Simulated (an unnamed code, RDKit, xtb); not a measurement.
# Isomers of C2H10AlNSi, a sample narrowed down, part 2 of 2

Which of a sample of isomers of C2H10AlNSi is the most stable in the gas at 298.15 K, and what are its properties? The sample is small against all isomers, and the most stable one of this formula need not be in it.

xtb, the unnamed code and PySCF; isolated molecules. Earlier steps stand in the parts before.

## (9) Energies at the top level

Each finalist gets a single point at CCSD(T)/def2-SVP + MP2/def2-TZVPP - MP2/def2-SVP.

c030a, CCSD(T)/def2-SVP:

input.yaml

```yaml
crystal:
  periodic: [false, false, false]
  atoms:
    - {symbol: C, position_ang: [-2.105482, -1.077660, -1.192874]}
    - {symbol: C, position_ang: [1.000943, 0.195128, -0.512399]}
    - {symbol: Al, position_ang: [-0.473818, -0.161958, -1.755048]}
    - {symbol: "N", position_ang: [-0.319097, 0.419668, -3.429027]}
    - {symbol: Si, position_ang: [0.558951, 1.370295, 0.876897]}
    - {symbol: H, position_ang: [-2.670382, -0.462126, -0.470001]}
    - {symbol: H, position_ang: [-2.788351, -1.305513, -2.027891]}
    - {symbol: H, position_ang: [-1.887732, -2.028264, -0.675511]}
    - {symbol: H, position_ang: [-1.028225, 0.316805, -4.149336]}
    - {symbol: H, position_ang: [0.480336, 0.912134, -3.816512]}
    - {symbol: H, position_ang: [1.875082, 0.597571, -1.056496]}
    - {symbol: H, position_ang: [1.320522, -0.758097, -0.048903]}
    - {symbol: H, position_ang: [0.110909, 2.691974, 0.329471]}
    - {symbol: H, position_ang: [1.695972, 1.638742, 1.815138]}
    - {symbol: H, position_ang: [-0.572897, 0.819808, 1.689367]}
basis:
  gaussian:
    orbitals: def2-SVP
correlation:
  method: ccsd_t
  frozen_orbitals: {H: 0, Si: 5, Al: 5, "N": 1, C: 1}
```

Run with:

```sh
dft run input.yaml --threads 2 --pin off --max-ram 5220MiB --events-out events.jsonl --progress --plain --runs-dir runs
```

The log of the run, shortened:

```text
Warning: RAYON_NUM_THREADS=2 ignored (pool sized by the plan → 2); use --threads N
Functional definition: HF
  name "HF"
[...]
1280 factors; integrals over basis functions are off by at most 1.2e-3 eV
[...]
mean field -18140.37325274 eV, -666.6464210515 hartree, gradient 2.9e-6 eV, S^2 0.000000; 0 other end points of the search recorded, 0 dependent functions left out
13 core orbitals not correlated: weight in the atoms' cores, before any rotation towards them, 1.000 or more for the frozen orbitals, at most 0.000 for the correlated occupied ones
reference -18140.37325274 eV, -666.6464210515 hartree; 15, 15 occupied and 100, 100 virtual orbitals, 1280 factors
second order -17.16584165 eV of doubles, -0.00000000 eV of singles
cycle   1  -18.43125834 eV  change    -1.3e0 eV  update   9.4e-2
[...]
cycle   9  -19.03958306 eV  change    2.0e-6 eV  update   1.7e-5
perturbative correction -0.52230195 eV, -0.0191942425 hartree
Total energy: -18159.93513775 eV, -667.3653070662 hartree
```

Run time: 32 s. Hardware: 2 threads of AMD EPYC (Zen 3), shared host; peak memory 0.75 GiB.

## (10) c030a at MP2/def2-TZVPP

Changes to input.yaml since step 9:

```diff
@@ -1 +1,3 @@
+basis:
+  gaussian: {orbitals: def2-TZVPP}
 crystal:
@@ -18,7 +20,2 @@
     - {symbol: H, position_ang: [-0.572897, 0.819808, 1.689367]}
-basis:
-  gaussian:
-    orbitals: def2-SVP
-correlation:
-  method: ccsd_t
-  frozen_orbitals: {H: 0, Si: 5, Al: 5, "N": 1, C: 1}
+correlation: {method: mp2, frozen_orbitals: {H: 0, Si: 5, Al: 5, "N": 1, C: 1}}
```

Run with:

```sh
dft run input.yaml --threads 2 --pin off --max-ram 5220MiB --events-out events.jsonl --progress --plain --runs-dir runs
```

The log of the run:

```text
Warning: RAYON_NUM_THREADS=2 ignored (pool sized by the plan → 2); use --threads N
[... 2 set-up lines as earlier in the session ...]
  exchange = exact_x
  correlation = 0
1816 factors; integrals over basis functions are off by at most 1.0e-3 eV
mean field evaluation 1: about -18143.9000 eV, gradient 4.9e1 eV
mean field evaluation 2: about -18144.0519 eV, gradient 4.9e1 eV
mean field evaluation 4: about -18149.6465 eV, gradient 4.2e0 eV
mean field evaluation 8: about -18149.7262 eV, gradient 2.5e-1 eV
mean field -18149.72663596 eV, -666.9901515451 hartree, gradient 6.2e-6 eV, S^2 0.000000; 0 other end points of the search recorded, 0 dependent functions left out
13 core orbitals not correlated: weight in the atoms' cores, before any rotation towards them, 1.000 or more for the frozen orbitals, at most 0.000 for the correlated occupied ones
reference -18149.72663596 eV, -666.9901515451 hartree; 15, 15 occupied and 289, 289 virtual orbitals, 1816 factors
second order -21.30988732 eV of doubles, -0.00000000 eV of singles
Total energy: -18171.03652328 eV, -667.7732754597 hartree
```

It took 20 s on 2 threads of AMD EPYC (Zen 3), shared host; peak memory 0.91 GiB.

## (11) c175a at CCSD(T)/def2-SVP

input.yaml

```yaml
crystal:
  periodic: [false, false, false]
  atoms:
    - {symbol: C, position_ang: [2.042394, 0.414828, 0.567380]}
    - {symbol: C, position_ang: [-1.028668, -1.032951, 0.407102]}
    - {symbol: Al, position_ang: [0.151110, 0.499487, 0.043573]}
    - {symbol: "N", position_ang: [-0.439745, -1.133510, -0.999963]}
    - {symbol: Si, position_ang: [-0.946845, 2.451790, -0.960327]}
    - {symbol: H, position_ang: [2.363899, -0.613570, 0.809008]}
    - {symbol: H, position_ang: [2.241359, 1.026587, 1.465022]}
    - {symbol: H, position_ang: [2.712339, 0.794621, -0.223364]}
    - {symbol: H, position_ang: [-1.376844, 3.487657, 0.038838]}
    - {symbol: H, position_ang: [-2.202918, 2.042264, -1.683698]}
    - {symbol: H, position_ang: [-0.113730, 3.183392, -1.974670]}
    - {symbol: H, position_ang: [-2.125250, -1.001286, 0.367979]}
    - {symbol: H, position_ang: [-0.699915, -1.886955, 1.015160]}
    - {symbol: H, position_ang: [-1.137032, -1.087837, -1.742615]}
    - {symbol: H, position_ang: [0.137743, -1.960029, -1.153925]}
basis:
  gaussian:
    orbitals: def2-SVP
correlation:
  method: ccsd_t
  frozen_orbitals: {H: 0, Si: 5, Al: 5, "N": 1, C: 1}
```

Run with:

```sh
dft run input.yaml --threads 2 --pin off --max-ram 5220MiB --events-out events.jsonl --progress --plain --runs-dir runs
```

The log of the run, shortened:

```text
Warning: RAYON_NUM_THREADS=2 ignored (pool sized by the plan → 2); use --threads N
[... 2 set-up lines as earlier in the session ...]
[...]
1283 factors; integrals over basis functions are off by at most 1.3e-3 eV
[...]
mean field -18138.76321460 eV, -666.5872532412 hartree, gradient 2.5e-6 eV, S^2 0.000000; 0 other end points of the search recorded, 0 dependent functions left out
13 core orbitals not correlated: weight in the atoms' cores, before any rotation towards them, 1.000 or more for the frozen orbitals, at most 0.000 for the correlated occupied ones
reference -18138.76321460 eV, -666.5872532412 hartree; 15, 15 occupied and 100, 100 virtual orbitals, 1283 factors
second order -17.20765475 eV of doubles, -0.00000000 eV of singles
cycle   1  -18.55334723 eV  change    -1.3e0 eV  update   9.5e-2
[...]
cycle   9  -19.19777682 eV  change    3.8e-6 eV  update   1.6e-5
perturbative correction -0.54557065 eV, -0.0200493517 hartree
Total energy: -18158.50656207 eV, -667.3128078783 hartree
```

Run time: 30 s. Hardware: 2 threads of AMD EPYC (Zen 3), shared host; peak memory 0.75 GiB.

## (12) Free energies and the winner

Energies in kcal/mol from c030a; G adds the thermal terms to the CCSD(T)/def2-SVP + MP2/def2-TZVPP - MP2/def2-SVP energy. The columns left of the relaxed level are at the tight-binding geometries.

```
label                           SMILES     spin  GFN2-xTB  HF/STO-3G  r2SCAN-D4/def2-SVP  r2SCAN-D4/def2-SVP, relaxed  HF/def2-SVP  MP2/def2-SVP  CCSD(T)/def2-SVP + MP2/def2-TZVPP - MP2/def2-SVP     G  share at equilibrium     T1
c030a      [CH3][Al]([NH2])[CH2][SiH3]  singlet       0.0        0.0                 0.0                          0.0          0.0           0.0                                               0.0   0.0               100.0 %  0.011
c160b   [SiH3][CH2][AlH]1[CH2][NH2]1 ‡  singlet      19.3       37.8                36.5                         33.6         35.6          34.0                                              36.3  37.7               < 0.1 %  0.010
c175a  [CH3][Al]1([SiH3])[CH2][NH2]1 ‡  singlet      27.4       34.7                36.4                         33.5         37.1          36.2                                              37.3  39.6               < 0.1 %  0.011
```

‡ marks the bonded skeleton alone, with all bonds drawn single: no Lewis structure was assigned that passes a check against the bond lengths.

Lowest found: c030a, `[CH3][Al]([NH2])[CH2][SiH3]`, a singlet. Bond lengths: C1–Al3 1.954 Å, C2–Al3 1.961 Å, Al3–N4 1.779 Å, C2–Si5 1.873 Å, C1–H6 1.105 Å, C1–H7 1.102 Å, C1–H8 1.104 Å, N4–H9 1.016 Å, N4–H10 1.016 Å, C2–H11 1.105 Å, C2–H12 1.107 Å, Si5–H13 1.499 Å, Si5–H14 1.498 Å, Si5–H15 1.498 Å. Some angles: C1–Al3–C2 122.1°, C1–Al3–N4 119.8°, C2–Al3–N4 118.1°, Al3–C2–Si5 114.0°, Al3–C1–H6 110.7°, Al3–C1–H7 113.3°, Al3–C1–H8 111.9°, Al3–C2–H11 110.4°, Al3–C2–H12 109.0°, Si5–C2–H11 108.9°.

```xyz
15

C    -2.1055   -1.0777   -1.1929
C     1.0009    0.1951   -0.5124
Al   -0.4738   -0.1620   -1.7550
N    -0.3191    0.4197   -3.4290
Si    0.5590    1.3703    0.8769
H    -2.6704   -0.4621   -0.4700
H    -2.7884   -1.3055   -2.0279
H    -1.8877   -2.0283   -0.6755
H    -1.0282    0.3168   -4.1493
H     0.4803    0.9121   -3.8165
H     1.8751    0.5976   -1.0565
H     1.3205   -0.7581   -0.0489
H     0.1109    2.6920    0.3295
H     1.6960    1.6387    1.8151
H    -0.5729    0.8198    1.6894
```

## (13) Outcome

What follows sums up all 2 parts.

| quantity | value |
| --- | --- |
| lowest structure found | [CH3][Al]([NH2])[CH2][SiH3], singlet |
| next finalist | [SiH3][CH2][AlH]1[CH2][NH2]1 ‡, singlet, 37.7 kcal/mol higher in G |
| share at equilibrium, among the finalists | 100.0 % |
| funnel | 16 starts, 14 minima at GFN2-xTB, 12 screening runs, 3 relaxed, 3 ranked |

The search ends on `[CH3][Al]([NH2])[CH2][SiH3]`. Among the finalists first place is clear (37.7 kcal/mol); structures outside the list aren't covered. GFN2-xTB, HF/STO-3G, r2SCAN-D4/def2-SVP, r2SCAN-D4/def2-SVP, relaxed, HF/def2-SVP and MP2/def2-SVP already put its bonding pattern lowest among the structures in one piece. 4 minima inside the window were never screened. Lowest found is not proven lowest: the search is finite, and each finalist counts with one conformer. Only 4 drawn patterns were tried, so whole families of isomers are missing, and the result ranks this sample alone. The lowest isomer need not be the one that is made and kept in a bottle, which depends on barriers.

‡ marks the bonded skeleton alone, with all bonds drawn single: no Lewis structure was assigned that passes a check against the bond lengths.
